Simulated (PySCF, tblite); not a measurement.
# C₅H₅F₃GaNO, a complex of two parts: infrared bands, interaction energy, NMR shifts and electronic excitations, part 2 of 4

tblite 0.8.0 and PySCF 2.14.0. Atoms count from 0, parts from 1.

## 5. Shielding tensors: PBE0/pcSseg-1

The job: settings as JSON, then the geometry in Å.

```
{"job": {"kind": "nmr", "xc": "PBE0", "basis": "pcSseg-1"}, "charge": 0, "multiplicity": 1, "parts": [{"atoms": "0-3", "charge": 0, "multiplicity": 1}, {"atoms": "4-15", "charge": 0, "multiplicity": 1}]}
F      1.162069    -0.051649     1.251581
Ga     0.080230    -0.572753     0.032974
F      0.764728    -1.081640    -1.424722
F     -1.264241     0.478338    -0.058968
O     -0.740167    -2.115841     0.870950
N     -1.376746    -1.774615     1.952783
C     -0.680000    -1.541889     3.075249
C     -1.339853    -1.163738     4.224560
C     -2.721911    -1.031356     4.212694
C     -3.408917    -1.284951     3.032849
C     -2.711689    -1.655494     1.902671
H      0.393798    -1.647576     2.995582
H     -0.769784    -0.966912     5.123651
H     -3.253693    -0.730548     5.106331
H     -4.485885    -1.185843     2.984319
H     -3.167381    -1.855487     0.941588
```

Level: GIAO PBE0/pcSseg-1 NMR shielding, non-relativistic, gas phase.

The program printed:

```text
coarse grid: 71880 points
cycle   1  E = -2546.5284912106  dE =  1.359e+00  |g| = 1.545e+00  |ddm| = 4.112e+00
cycle   2  E = -2545.9927677167  dE =  5.357e-01  |g| = 2.439e+00  |ddm| = 2.295e+00
cycle   3  E = -2546.8381043725  dE = -8.453e-01  |g| = 1.739e-01  |ddm| = 1.551e+00
cycle   4  E = -2546.8415184434  dE = -3.414e-03  |g| = 1.111e-01  |ddm| = 1.960e-01
cycle   5  E = -2546.8437004197  dE = -2.182e-03  |g| = 2.997e-02  |ddm| = 9.485e-02
cycle   6  E = -2546.8438903058  dE = -1.899e-04  |g| = 5.870e-03  |ddm| = 2.567e-02
cycle   7  E = -2546.8438951971  dE = -4.891e-06  |g| = 3.188e-03  |ddm| = 7.394e-03
cycle   8  E = -2546.8438971505  dE = -1.953e-06  |g| = 5.805e-04  |ddm| = 2.847e-03
final grid: 153208 points
cycle   9  E = -2546.8439306264  dE = -7.865e-08  |g| = 9.778e-04  |ddm| = 2.486e-03
cycle  10  E = -2546.8439302664  dE =  3.599e-07  |g| = 1.708e-03  |ddm| = 1.943e-03
cycle  11  E = -2546.8439307867  dE = -5.203e-07  |g| = 1.320e-04  |ddm| = 1.353e-03
cycle  12  E = -2546.8439307898  dE = -3.059e-09  |g| = 3.041e-05  |ddm| = 1.190e-04
cycle  13  E = -2546.8439307900  dE = -1.719e-10  |g| = 1.291e-05  |ddm| = 2.990e-05
converged SCF energy = -2546.8439307900

GIAO shielding tensors (ppm)
atom      isotropic    diamagn.    paramagn.     s11        s22        s33       span
  0 F      414.738     480.826     -66.088    375.271    419.145    449.797     74.525
  1 Ga    1603.697    2646.001   -1042.304   1425.324   1654.639   1731.126    305.802
  2 F      415.169     478.442     -63.273    389.187    403.062    453.258     64.070
  3 F      414.844     481.895     -67.051    378.271    417.508    448.753     70.482
  4 O       73.357     402.085    -328.728     18.110     78.809    123.153    105.043
  5 N      -29.605     323.200    -352.805   -168.013    -67.760    146.957    314.970
  6 C       35.869     249.069    -213.201    -48.068     18.054    137.619    185.687
  7 C       53.133     257.407    -204.273    -55.238     38.042    176.595    231.833
  8 C       44.508     252.623    -208.116    -67.853     16.047    185.329    253.182
  9 C       53.414     258.150    -204.736    -54.863     38.584    176.520    231.383
 10 C       36.984     247.520    -210.536    -47.540     22.713    135.779    183.318
 11 H       22.348      30.902      -8.553     18.056     21.088     27.902      9.846
 12 H       23.781      27.855      -4.075     20.433     24.230     26.679      6.246
 13 H       23.576      25.550      -1.974     20.721     23.836     26.171      5.449
 14 H       23.804      27.041      -3.237     20.530     24.432     26.449      5.919
 15 H       22.788      30.905      -8.117     18.901     21.806     27.658      8.757

== part 1 alone, relaxed ==
coarse grid: 23320 points
cycle   1  E = -2223.5143594433  dE = -1.969e-01  |g| = 1.375e+00  |ddm| = 2.363e+00
cycle   2  E = -2223.1300183903  dE =  3.843e-01  |g| = 2.169e+00  |ddm| = 1.836e+00
cycle   3  E = -2223.7331638220  dE = -6.031e-01  |g| = 1.316e-01  |ddm| = 1.216e+00
cycle   4  E = -2223.7350599949  dE = -1.896e-03  |g| = 6.309e-02  |ddm| = 7.151e-02
cycle   5  E = -2223.7354283797  dE = -3.684e-04  |g| = 2.367e-03  |ddm| = 2.227e-02
cycle   6  E = -2223.7354289610  dE = -5.812e-07  |g| = 3.403e-04  |ddm| = 9.976e-04
final grid: 48104 points
cycle   7  E = -2223.7353893716  dE = -5.198e-08  |g| = 3.979e-04  |ddm| = 5.667e-04
cycle   8  E = -2223.7353893453  dE =  2.634e-08  |g| = 5.888e-04  |ddm| = 4.791e-04
cycle   9  E = -2223.7353893946  dE = -4.930e-08  |g| = 5.073e-05  |ddm| = 2.834e-04
cycle  10  E = -2223.7353893948  dE = -1.896e-10  |g| = 1.439e-05  |ddm| = 2.129e-05
converged SCF energy = -2223.7353893948

GIAO shielding tensors (ppm)
atom      isotropic    diamagn.    paramagn.     s11        s22        s33       span
  0 F      386.436     473.806     -87.370    316.219    398.205    444.884    128.665
  1 Ga    1586.583    2641.166   -1054.584   1283.850   1737.791   1738.107    454.256
  2 F      386.453     473.804     -87.352    316.214    398.214    444.930    128.716
  3 F      386.474     473.805     -87.330    316.270    398.266    444.886    128.616

== part 2 alone, relaxed ==
coarse grid: 10680 points
cycle   1  E = -322.8452061320  dE =  1.514e+00  |g| = 8.671e-01  |ddm| = 3.381e+00
cycle   2  E = -322.0954999382  dE =  7.497e-01  |g| = 2.050e+00  |ddm| = 3.003e+00
cycle   3  E = -322.9600206939  dE = -8.645e-01  |g| = 3.494e-01  |ddm| = 2.585e+00
cycle   4  E = -322.9849347270  dE = -2.491e-02  |g| = 1.726e-01  |ddm| = 4.846e-01
cycle   5  E = -322.9916392414  dE = -6.705e-03  |g| = 4.468e-02  |ddm| = 1.811e-01
cycle   6  E = -322.9921402803  dE = -5.010e-04  |g| = 9.873e-03  |ddm| = 5.241e-02
cycle   7  E = -322.9921639493  dE = -2.367e-05  |g| = 3.977e-03  |ddm| = 1.171e-02
cycle   8  E = -322.9921674345  dE = -3.485e-06  |g| = 4.124e-04  |ddm| = 3.219e-03
final grid: 105104 points
cycle   9  E = -323.0420203079  dE = -8.216e-06  |g| = 1.250e-02  |ddm| = 3.176e-02
cycle  10  E = -323.0418913503  dE =  1.290e-04  |g| = 2.780e-02  |ddm| = 3.537e-02
cycle  11  E = -323.0420512276  dE = -1.599e-04  |g| = 2.703e-03  |ddm| = 2.744e-02
cycle  12  E = -323.0420528957  dE = -1.668e-06  |g| = 5.317e-04  |ddm| = 2.816e-03
cycle  13  E = -323.0420529392  dE = -4.347e-08  |g| = 2.276e-04  |ddm| = 4.703e-04
cycle  14  E = -323.0420529526  dE = -1.339e-08  |g| = 4.623e-05  |ddm| = 2.520e-04
cycle  15  E = -323.0420529531  dE = -4.769e-10  |g| = 1.602e-05  |ddm| = 5.253e-05
converged SCF energy = -323.0420529531

GIAO shielding tensors (ppm)
atom      isotropic    diamagn.    paramagn.     s11        s22        s33       span
  0 O     -147.702     397.801    -545.503   -434.999   -163.961    155.853    590.852
  1 N      -74.809     316.574    -391.384   -195.074   -168.947    139.593    334.667
  2 C       41.449     247.450    -206.000    -39.058     38.771    124.635    163.693
  3 C       53.255     256.716    -203.461    -59.869     46.915    172.718    232.587
  4 C       63.086     252.907    -189.821    -37.342     43.746    182.854    220.196
  5 C       53.234     256.722    -203.488    -59.915     46.923    172.693    232.608
  6 C       41.438     247.449    -206.011    -39.052     38.742    124.624    163.676
  7 H       23.275      29.434      -6.160     20.355     23.220     26.249      5.894
  8 H       24.287      30.097      -5.810     21.856     24.059     26.946      5.089
  9 H       24.717      30.602      -5.885     22.457     24.991     26.704      4.247
 10 H       24.284      30.094      -5.811     21.855     24.056     26.940      5.086
 11 H       23.277      29.437      -6.160     20.358     23.222     26.250      5.892
```

Wall time 1.9 min (1 thread of Intel Xeon Platinum 8259CL at 2.50GHz, shared host); peak memory 1.1 GiB.

No reference compound was run at this level, so shieldings alone are listed.

```
atoms                          environment  σ (ppm)
   C6             carbon bonded to C, N, H     35.9
  C10             carbon bonded to C, N, H     37.0
   C8              carbon bonded to 2 C, H     44.5
   C7              carbon bonded to 2 C, H     53.1
   C9              carbon bonded to 2 C, H     53.4
  H11  hydrogen on a carbon bonded to C, N    22.35
  H15  hydrogen on a carbon bonded to C, N    22.79
  H13   hydrogen on a carbon bonded to 2 C    23.58
  H12   hydrogen on a carbon bonded to 2 C    23.78
  H14   hydrogen on a carbon bonded to 2 C    23.80
   F0                fluorine bonded to Ga    414.7
   F3                fluorine bonded to Ga    414.8
   F2                fluorine bonded to Ga    415.2
  Ga1                  Ga bonded to 3 F, O     1604
   O4               oxygen bonded to Ga, N     73.4
   N5            nitrogen bonded to 2 C, O    -29.6
```

The run also stored atomic charges by several schemes (e):

```
atoms  Mulliken    IAO  Hirshfeld  ESP fit
   F0     -0.53  -0.57      -0.32    -0.50
  Ga1      1.36   1.38       0.56     1.22
   F2     -0.51  -0.55      -0.31    -0.47
   F3     -0.53  -0.57      -0.33    -0.50
   O4     -0.54  -0.49      -0.20    -0.56
   N5     -0.23   0.26       0.13     0.48
   C6      0.32  -0.02       0.05    -0.11
   C7     -0.19  -0.14      -0.02    -0.16
   C8      0.01  -0.11      -0.01    -0.08
   C9     -0.20  -0.14      -0.02    -0.17
  C10      0.33  -0.02       0.05    -0.09
```

Mayer bond orders: F0–Ga1 0.76, Ga1–F2 0.84, Ga1–F3 0.78, O4–N5 1.04, N5–C6 1.19, C6–C7 1.41, C7–C8 1.41, C8–C9 1.41, C9–C10 1.41, C10–N5 1.19, Ga1–O4 0.40.

Ring of atoms N5, C6, C7, C8, C9, C10: NICS(0) -8.9, NICS(1) -10.4, NICS(1)zz -26.0 ppm (means of both faces).

Against the parts alone, each relaxed by itself:

```
atom  σ alone (ppm)  σ in the cluster  shift on binding (ppm)
  O4        -147.70             73.36                 -221.06
  N5         -74.81            -29.61                  -45.20
  F2         386.45            415.17                  -28.72
  F3         386.47            414.84                  -28.37
  F0         386.44            414.74                  -28.30
 H13          24.72             23.58                   +1.14
 H11          23.27             22.35                   +0.93
 H12          24.29             23.78                   +0.51
 H15          23.28             22.79                   +0.49
```

## 6. Excited states and response: wB97X-D/def2-SVP

Settings changed since step 5:

```diff
@@ -1,2 +1,2 @@
-{"job": {"kind": "nmr", "xc": "PBE0", "basis": "pcSseg-1"}, "charge": 0, "multiplicity": 1, "parts": [{"atoms": "0-3", "charge": 0, "multiplicity": 1}, {"atoms": "4-15", "charge": 0, "multiplicity": 1}]}
+{"job": {"kind": "uv", "xc": "wB97X-D", "basis": "def2-SVP", "nstates": 6, "ntriplets": 2, "ip": false}, "charge": 0, "multiplicity": 1, "parts": [{"atoms": "0-3", "charge": 0, "multiplicity": 1}, {"atoms": "4-15", "charge": 0, "multiplicity": 1}]}
 F      1.162069    -0.051649     1.251581
```

Method: TDDFT wB97X-D/def2-SVP, vertical, gas phase, core orbitals frozen in the response.

The program printed:

```text
coarse grid: 71880 points
cycle   1  E = -2546.8356720677  dE =  1.566e+00  |g| = 1.319e+00  |ddm| = 4.620e+00
cycle   2  E = -2546.7086128353  dE =  1.271e-01  |g| = 1.665e+00  |ddm| = 2.275e+00
cycle   3  E = -2547.1451803316  dE = -4.366e-01  |g| = 5.926e-02  |ddm| = 1.218e+00
cycle   4  E = -2547.1456911755  dE = -5.108e-04  |g| = 4.438e-02  |ddm| = 9.505e-02
cycle   5  E = -2547.1460679430  dE = -3.768e-04  |g| = 1.037e-02  |ddm| = 4.168e-02
cycle   6  E = -2547.1460902578  dE = -2.231e-05  |g| = 2.936e-03  |ddm| = 1.214e-02
cycle   7  E = -2547.1460915032  dE = -1.245e-06  |g| = 8.123e-04  |ddm| = 2.913e-03
final grid: 153208 points
cycle   8  E = -2547.1460162032  dE = -2.051e-06  |g| = 1.126e-03  |ddm| = 4.581e-03
cycle   9  E = -2547.1460162418  dE = -3.859e-08  |g| = 1.158e-03  |ddm| = 1.844e-03
cycle  10  E = -2547.1460164646  dE = -2.228e-07  |g| = 1.200e-04  |ddm| = 8.234e-04
cycle  11  E = -2547.1460164677  dE = -3.147e-09  |g| = 7.019e-05  |ddm| = 1.560e-04
cycle  12  E = -2547.1460164688  dE = -1.093e-09  |g| = 1.517e-05  |ddm| = 7.552e-05
cycle  13  E = -2547.1460164689  dE = -9.777e-11  |g| = 6.299e-06  |ddm| = 2.294e-05
converged SCF energy = -2547.1460164689

Static polarisability (au): isotropic 75.782, principal 43.796 79.421 104.129

Singlet excitations
state   eV       nm        f      main configurations
  1   5.3022    233.8   0.00445   H->L+1 0.51, H-1->L 0.39
  2   5.4034    229.5   0.03489   H-2->L 0.61, H->L 0.23, H-1->L 0.09
  3   5.6019    221.3   0.16311   H->L 0.69, H-2->L 0.18
  4   6.5603    189.0   0.13225   H-2->L+1 0.35, H->L+1 0.25, H-1->L 0.21
  5   6.6933    185.2   0.14370   H-2->L+1 0.38, H->L+1 0.21, H-1->L 0.21
  6   7.0443    176.0   0.04252   H-3->L 0.53, H-4->L 0.32

Triplet excitations (Tamm-Dancoff, eV): 3.7451 4.5745

== part 1 alone, relaxed ==
coarse grid: 23320 points
cycle   1  E = -2223.7922309811  dE = -2.473e-01  |g| = 1.066e+00  |ddm| = 2.361e+00
cycle   2  E = -2223.7063480601  dE =  8.588e-02  |g| = 1.380e+00  |ddm| = 1.641e+00
cycle   3  E = -2223.9816993845  dE = -2.754e-01  |g| = 3.042e-02  |ddm| = 8.608e-01
cycle   4  E = -2223.9818635048  dE = -1.641e-04  |g| = 9.226e-03  |ddm| = 2.601e-02
cycle   5  E = -2223.9818803693  dE = -1.686e-05  |g| = 5.437e-03  |ddm| = 9.921e-03
cycle   6  E = -2223.9818844775  dE = -4.108e-06  |g| = 5.555e-04  |ddm| = 3.514e-03
final grid: 48104 points
cycle   7  E = -2223.9822639658  dE = -3.514e-07  |g| = 8.994e-04  |ddm| = 1.631e-03
cycle   8  E = -2223.9822639432  dE =  2.263e-08  |g| = 1.052e-03  |ddm| = 1.231e-03
cycle   9  E = -2223.9822641086  dE = -1.653e-07  |g| = 6.476e-05  |ddm| = 5.972e-04
cycle  10  E = -2223.9822641098  dE = -1.271e-09  |g| = 3.769e-05  |ddm| = 8.477e-05
cycle  11  E = -2223.9822641102  dE = -3.561e-10  |g| = 4.277e-06  |ddm| = 4.398e-05
converged SCF energy = -2223.9822641102

Static polarisability (au): isotropic 16.143, principal 13.014 17.702 17.713

Singlet excitations
state   eV       nm        f      main configurations
  1   8.2644    150.0   0.00000   H->L 0.98
  2   8.4314    147.1   0.00000   H-3->L 0.85, H-4->L 0.13
  3   8.4321    147.0   0.00001   H-4->L 0.85, H-3->L 0.13
  4   8.5358    145.3   0.07173   H-1->L 0.92
  5   8.5370    145.2   0.07181   H-2->L 0.92
  6   9.4544    131.1   0.13219   H-5->L 0.97

Triplet excitations (Tamm-Dancoff, eV): 7.9203 7.9448

== part 2 alone, relaxed ==
coarse grid: 10680 points
cycle   1  E = -322.8650292881  dE =  1.730e+00  |g| = 9.199e-01  |ddm| = 3.974e+00
cycle   2  E = -322.5201350000  dE =  3.449e-01  |g| = 1.630e+00  |ddm| = 3.033e+00
cycle   3  E = -323.0386551079  dE = -5.185e-01  |g| = 1.357e-01  |ddm| = 2.159e+00
cycle   4  E = -323.0416064968  dE = -2.951e-03  |g| = 9.214e-02  |ddm| = 2.329e-01
cycle   5  E = -323.0435124735  dE = -1.906e-03  |g| = 1.085e-02  |ddm| = 1.006e-01
cycle   6  E = -323.0435491990  dE = -3.673e-05  |g| = 4.616e-03  |ddm| = 1.876e-02
cycle   7  E = -323.0435570067  dE = -7.808e-06  |g| = 1.584e-03  |ddm| = 1.176e-02
final grid: 105104 points
cycle   8  E = -323.0926041664  dE = -5.919e-05  |g| = 2.764e-03  |ddm| = 3.198e-02
cycle   9  E = -323.0926050570  dE = -8.905e-07  |g| = 2.959e-03  |ddm| = 5.673e-03
cycle  10  E = -323.0926066904  dE = -1.633e-06  |g| = 5.983e-04  |ddm| = 3.249e-03
cycle  11  E = -323.0926067935  dE = -1.031e-07  |g| = 3.333e-04  |ddm| = 1.013e-03
cycle  12  E = -323.0926068229  dE = -2.935e-08  |g| = 8.662e-05  |ddm| = 6.263e-04
cycle  13  E = -323.0926068269  dE = -4.065e-09  |g| = 5.952e-05  |ddm| = 2.002e-04
cycle  14  E = -323.0926068283  dE = -1.374e-09  |g| = 1.207e-05  |ddm| = 1.601e-04
cycle  15  E = -323.0926068284  dE = -8.924e-11  |g| = 4.542e-06  |ddm| = 3.354e-05
converged SCF energy = -323.0926068284

Static polarisability (au): isotropic 60.931, principal 27.741 68.106 86.947

Singlet excitations
state   eV       nm        f      main configurations
  1   4.3374    285.8   0.00000   H-1->L 0.97
  2   4.4258    280.1   0.02855   H->L+1 0.91, H-2->L 0.09
  3   5.1877    239.0   0.22409   H->L 0.93
  4   5.4915    225.8   0.00004   H-1->L+1 1.00
  5   6.5056    190.6   0.22599   H-2->L 0.85, H->L+1 0.09
  6   7.1747    172.8   0.39113   H-2->L+1 0.89

Triplet excitations (Tamm-Dancoff, eV): 2.6389 3.7241
```

Run time: 2 min. Hardware: 1 thread of Intel Xeon Platinum 8259CL at 2.50GHz, shared host; peak memory 1 GiB.

Frontier orbitals and where they lie:

```
orbital      eV                         atoms
 HOMO−3  -11.61     F3 43 %, F2 34 %, F0 20 %
 HOMO−2  -11.27       O4 59 %, F0 8 %, C6 8 %
 HOMO−1  -11.14    C10 19 %, C7 18 %, C6 17 %
   HOMO  -10.38     O4 44 %, C8 16 %, N5 10 %
   LUMO   -0.93    C8 29 %, N5 23 %, C10 14 %
 LUMO+1   -0.22     C9 25 %, C7 24 %, C6 22 %
 LUMO+2    2.71  H13 20 %, H14 18 %, H12 16 %
```

With each of the 6 states as a Gaussian band of 0.4 eV half-width at 1/e, the curve within the window shown has maxima at 223 nm (ε 7,900), 187 nm (ε 11,000) L/(mol cm). Beyond the last state computed it falls off for lack of states. The curve at chosen wavelengths:

(nm, ε (L/mol/cm)): (169, 1507), (173, 3427), (177, 6290), (180, 8668), (184, 11034), (188, 11336), (192, 9510), (195, 7441), (199, 4935), (203, 3605), (207, 3687), (210, 4468), (214, 5938), (218, 7245), (222, 7861), (225, 7749), (229, 6930), (233, 5635), (237, 4213), (240, 3224), (244, 2129), (248, 1324), (252, 781), (255, 510), (259, 278), (263, 146)

Further results of this job:

```
           property  computed
  dipole moment (D)     10.20
polarisability (Å³)     11.23
 HOMO–LUMO gap (eV)      9.45
      −ε(HOMO) (eV)     10.38
```

Against the parts alone, each relaxed by itself:

```
part  S1 alone (eV)      f  α alone (Å³)
   1           8.26  0.000          2.39
   2           4.34  0.000          9.03
```

[end of part 2 of 4]
